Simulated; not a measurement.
# The first electron to leave Mc⁴⁺

Aim: remove one electron from each of the outer sub-shells of Mc⁴⁺ ([Rn] 5f14 6d10 7s1) in turn, let the ion relax, and find the cheapest removal. The parent's configuration is the lowest that an earlier search found at this level.

Program: a radial shooting solver on a logarithmic mesh, Libxc functionals. Level of theory: Dirac Kohn-Sham, PBE, spin-unpolarised, spherical densities, finite nucleus. These are calculated values, not measurements, unless marked.

**1. The system**

* element: moscovium (Z = 115)
* charge: +4
* electrons: 111
* configuration: [Rn] 5f14 6d10 7s1
* nuclear rms radius: 6.1036 fm

In the logs a row gives level, spin channel, occupation and eigenvalue; Etot, Ekin, Encl (electron-nucleus), Eh (Hartree) and Exc are energies, all in hartree; err is the last residual, it the number of iterations.

A shell typed twice in an input gives the lower j, then the higher j.

**2. The parent, Mc⁴⁺**

From an earlier run at this level the parent has E = -50976.315251 hartree and these outer levels (eV):

```tsv
level	occupation	energy (eV)
6s1/2	2	-213.52
6p1/2	2	-170.86
5f5/2	6	-153.85
5f7/2	8	-145.91
6p3/2	4	-113.30
6d3/2	4	-62.795
6d5/2	6	-57.570
7s1/2	1	-54.128
```

**3. Remove 7s1/2: [Rn] 5f14 6d10**

Settings of this run:

```text
Z 115
configuration [Rn] 5f14 6d10
relativity Dirac
functional pbe,pbe
spin unpolarised
j_filling energy
nucleus finite rms 6.1036 fm
c 137.035999084
```

Output:

```text
1s1/2   1   2.0000       -7568.40444357
2s1/2   1   2.0000       -1560.09778601
2p1/2   1   2.0000       -1525.47980603
2p3/2   1   4.0000       -1060.65294152
3s1/2   1   2.0000        -422.19779992
3p1/2   1   2.0000        -404.14997848
3p3/2   1   4.0000        -291.23920494
3d3/2   1   4.0000        -261.91463682
3d5/2   1   6.0000        -243.32524237
4s1/2   1   2.0000        -123.73140529
4p1/2   1   2.0000        -114.63437698
4p3/2   1   4.0000         -82.17938942
4d3/2   1   4.0000         -67.82666192
4d5/2   1   6.0000         -62.74912628
4f5/2   1   6.0000         -43.95509346
4f7/2   1   8.0000         -42.44805285
5s1/2   1   2.0000         -34.49445791
5p1/2   1   2.0000         -30.33110964
5p3/2   1   4.0000         -20.86050040
5d3/2   1   4.0000         -14.74317963
5d5/2   1   6.0000         -13.42851286
5f5/2   1   6.0000          -6.14759188
5f7/2   1   8.0000          -5.85547769
6s1/2   1   2.0000          -8.33749532
6p1/2   1   2.0000          -6.76885445
6p3/2   1   4.0000          -4.64739906
6d3/2   1   4.0000          -2.77603455
6d5/2   1   6.0000          -2.57812032
Etot -50974.11655802077
Ekin 75149.02358990311
Encl -143140.04915942313
Eh 17758.331374756643
Exc -741.4223632573922
err 4.6204597828883565e-09
it 15
```

E − E(parent) = 59.829 eV.

**4. Remove 6d5/2: [Rn] 5f14 6d(3/2: 4, 5/2: 5) 7s1**

Settings, as their differences from step 3:

```diff
@@ -1,3 +1,3 @@
 Z 115
-configuration [Rn] 5f14 6d10
+configuration [Rn] 5f14 6d4 6d5 7s1
 relativity Dirac
```

Output:

```text
1s1/2   1   2.0000       -7568.49990841
2s1/2   1   2.0000       -1560.20413423
2p1/2   1   2.0000       -1525.58461169
2p3/2   1   4.0000       -1060.76025935
3s1/2   1   2.0000        -422.30342373
3p1/2   1   2.0000        -404.25574934
3p3/2   1   4.0000        -291.34452707
3d3/2   1   4.0000        -262.02104183
3d5/2   1   6.0000        -243.43142116
4s1/2   1   2.0000        -123.83512524
4p1/2   1   2.0000        -114.73815794
4p3/2   1   4.0000         -82.28274763
4d3/2   1   4.0000         -67.93027697
4d5/2   1   6.0000         -62.85261980
4f5/2   1   6.0000         -44.05864517
4f7/2   1   8.0000         -42.55153513
5s1/2   1   2.0000         -34.59584412
5p1/2   1   2.0000         -30.43246683
5p3/2   1   4.0000         -20.96114685
5d3/2   1   4.0000         -14.84385439
5d5/2   1   6.0000         -13.52907385
5f5/2   1   6.0000          -6.24708428
5f7/2   1   8.0000          -5.95472341
6s1/2   1   2.0000          -8.43347604
6p1/2   1   2.0000          -6.86251188
6p3/2   1   4.0000          -4.72910735
6d3/2   1   4.0000          -2.84440805
6d5/2   1   5.0000          -2.64228195
7s1/2   1   1.0000          -2.45322760
Etot -50973.938187826396
Ekin 75151.23477681736
Encl -143131.39261595812
Eh 17747.4479548804
Exc -741.2283035660455
err 3.503674728131819e-09
it 15
```

E − E(parent) = 64.683 eV.

**5. Remove 6d3/2: [Rn] 5f14 6d(3/2: 3, 5/2: 6) 7s1**

Settings, as their differences from step 4:

```diff
@@ -1,3 +1,3 @@
 Z 115
-configuration [Rn] 5f14 6d4 6d5 7s1
+configuration [Rn] 5f14 6d3 6d6 7s1
 relativity Dirac
```

Output:

```text
1s1/2   1   2.0000       -7568.52663860
2s1/2   1   2.0000       -1560.22925971
2p1/2   1   2.0000       -1525.61042142
2p3/2   1   4.0000       -1060.78511214
3s1/2   1   2.0000        -422.32613337
3p1/2   1   2.0000        -404.27859789
3p3/2   1   4.0000        -291.36709355
3d3/2   1   4.0000        -262.04368493
3d5/2   1   6.0000        -243.45393638
4s1/2   1   2.0000        -123.85713097
4p1/2   1   2.0000        -114.76019361
4p3/2   1   4.0000         -82.30464382
4d3/2   1   4.0000         -67.95217787
4d5/2   1   6.0000         -62.87446458
4f5/2   1   6.0000         -44.08043948
4f7/2   1   8.0000         -42.57331241
5s1/2   1   2.0000         -34.61712072
5p1/2   1   2.0000         -30.45375249
5p3/2   1   4.0000         -20.98235832
5d3/2   1   4.0000         -14.86495978
5d5/2   1   6.0000         -13.55009842
5f5/2   1   6.0000          -6.26746523
5f7/2   1   8.0000          -5.97498884
6s1/2   1   2.0000          -8.45182296
6p1/2   1   2.0000          -6.88011495
6p3/2   1   4.0000          -4.74332732
6d3/2   1   3.0000          -2.85553922
6d5/2   1   6.0000          -2.65249505
7s1/2   1   1.0000          -2.45921924
Etot -50973.735602442575
Ekin 75150.64023540478
Encl -143128.36353600293
Eh 17745.179115129442
Exc -741.1914169738636
err 3.3017383289224157e-09
it 15
```

E − E(parent) = 70.196 eV.

**6. Remove 6p3/2: [Hg] 5f14 6p(1/2: 2, 3/2: 3) 6d10 7s1**

Settings, as their differences from step 5:

```diff
@@ -1,3 +1,3 @@
 Z 115
-configuration [Rn] 5f14 6d3 6d6 7s1
+configuration [Hg] 5f14 6p2 6p3 6d10 7s1
 relativity Dirac
```

Output:

```text
1s1/2   1   2.0000       -7568.62425816
2s1/2   1   2.0000       -1560.30977711
2p1/2   1   2.0000       -1525.69517424
2p3/2   1   4.0000       -1060.86435013
3s1/2   1   2.0000        -422.40262367
3p1/2   1   2.0000        -404.35552949
3p3/2   1   4.0000        -291.44360638
3d3/2   1   4.0000        -262.11922695
3d5/2   1   6.0000        -243.52944319
4s1/2   1   2.0000        -123.93368073
4p1/2   1   2.0000        -114.83686018
4p3/2   1   4.0000         -82.38104528
4d3/2   1   4.0000         -68.02837872
4d5/2   1   6.0000         -62.95058147
4f5/2   1   6.0000         -44.15656139
4f7/2   1   8.0000         -42.64942902
5s1/2   1   2.0000         -34.69172344
5p1/2   1   2.0000         -30.52834910
5p3/2   1   4.0000         -21.05595767
5d3/2   1   4.0000         -14.93777808
5d5/2   1   6.0000         -13.62232494
5f5/2   1   6.0000          -6.33643720
5f7/2   1   8.0000          -6.04336242
6s1/2   1   2.0000          -8.51037191
6p1/2   1   2.0000          -6.93561817
6p3/2   1   3.0000          -4.78583058
6d3/2   1   4.0000          -2.88743152
6d5/2   1   6.0000          -2.68133672
7s1/2   1   1.0000          -2.47481036
Etot -50971.842486164045
Ekin 75148.60175505464
Encl -143116.92076084402
Eh 17737.52870401662
Exc -741.0521843912823
err 2.6862779619080637e-09
it 15
```

E − E(parent) = 121.71 eV.

**7. Ion rearranged (move 6d5/2 to 7p1/2 after a removal): [Rn] 5f14 6d(3/2: 4, 5/2: 5) 7p(1/2: 1, 3/2: 0)**

Settings, as their differences from step 6:

```diff
@@ -1,3 +1,3 @@
 Z 115
-configuration [Hg] 5f14 6p2 6p3 6d10 7s1
+configuration [Rn] 5f14 6d4 6d5 7p1 7p0
 relativity Dirac
```

Output:

```text
1s1/2   1   2.0000       -7568.53379810
2s1/2   1   2.0000       -1560.23884571
2p1/2   1   2.0000       -1525.61893870
2p3/2   1   4.0000       -1060.79501360
3s1/2   1   2.0000        -422.33893925
3p1/2   1   2.0000        -404.29116340
3p3/2   1   4.0000        -291.38013853
3d3/2   1   4.0000        -262.05657879
3d5/2   1   6.0000        -243.46701340
4s1/2   1   2.0000        -123.87103662
4p1/2   1   2.0000        -114.77404945
4p3/2   1   4.0000         -82.31866004
4d3/2   1   4.0000         -67.96619223
4d5/2   1   6.0000         -62.88853811
4f5/2   1   6.0000         -44.09460279
4f7/2   1   8.0000         -42.58749587
5s1/2   1   2.0000         -34.63163427
5p1/2   1   2.0000         -30.46823518
5p3/2   1   4.0000         -20.99671168
5d3/2   1   4.0000         -14.87933899
5d5/2   1   6.0000         -13.56449118
5f5/2   1   6.0000          -6.28229373
5f7/2   1   8.0000          -5.98988407
6s1/2   1   2.0000          -8.46810707
6p1/2   1   2.0000          -6.89682128
6p3/2   1   4.0000          -4.76130070
6d3/2   1   4.0000          -2.87307383
6d5/2   1   5.0000          -2.66976647
7p1/2   1   1.0000          -2.02608233
7p3/2   1   0.0000          -1.62901028
Etot -50973.4916472545
Ekin 75150.39896508039
Encl -143126.34972687814
Eh 17743.619351587513
Exc -741.1602370442617
err 3.305900225816005e-09
it 15
```

E − E(parent) = 76.834 eV.

**8. What came out**

```tsv
case	final configuration	Δ-SCF (eV)	−ε of the level emptied (eV)
remove 7s1/2	[Rn] 5f14 6d10	59.829	54.128
remove 6d5/2	[Rn] 5f14 6d(3/2: 4, 5/2: 5) 7s1	64.683	57.570
remove 6d3/2	[Rn] 5f14 6d(3/2: 3, 5/2: 6) 7s1	70.196	62.795
ion rearranged (move 6d5/2 to 7p1/2 after a removal)	[Rn] 5f14 6d(3/2: 4, 5/2: 5) 7p(1/2: 1, 3/2: 0)	76.834	-
remove 6p3/2	[Hg] 5f14 6p(1/2: 2, 3/2: 3) 6d10 7s1	121.71	113.30
```

What this shows: Removal from 7s1/2 costs least (59.829 eV), ahead of 6d5/2 (64.683 eV). 7s1/2 is also the highest occupied level of the parent.

Run times: 6 timed runs behind this took 0.27 to 0.29 s of wall time each (median 0.28 s), on one thread (processor not recorded).
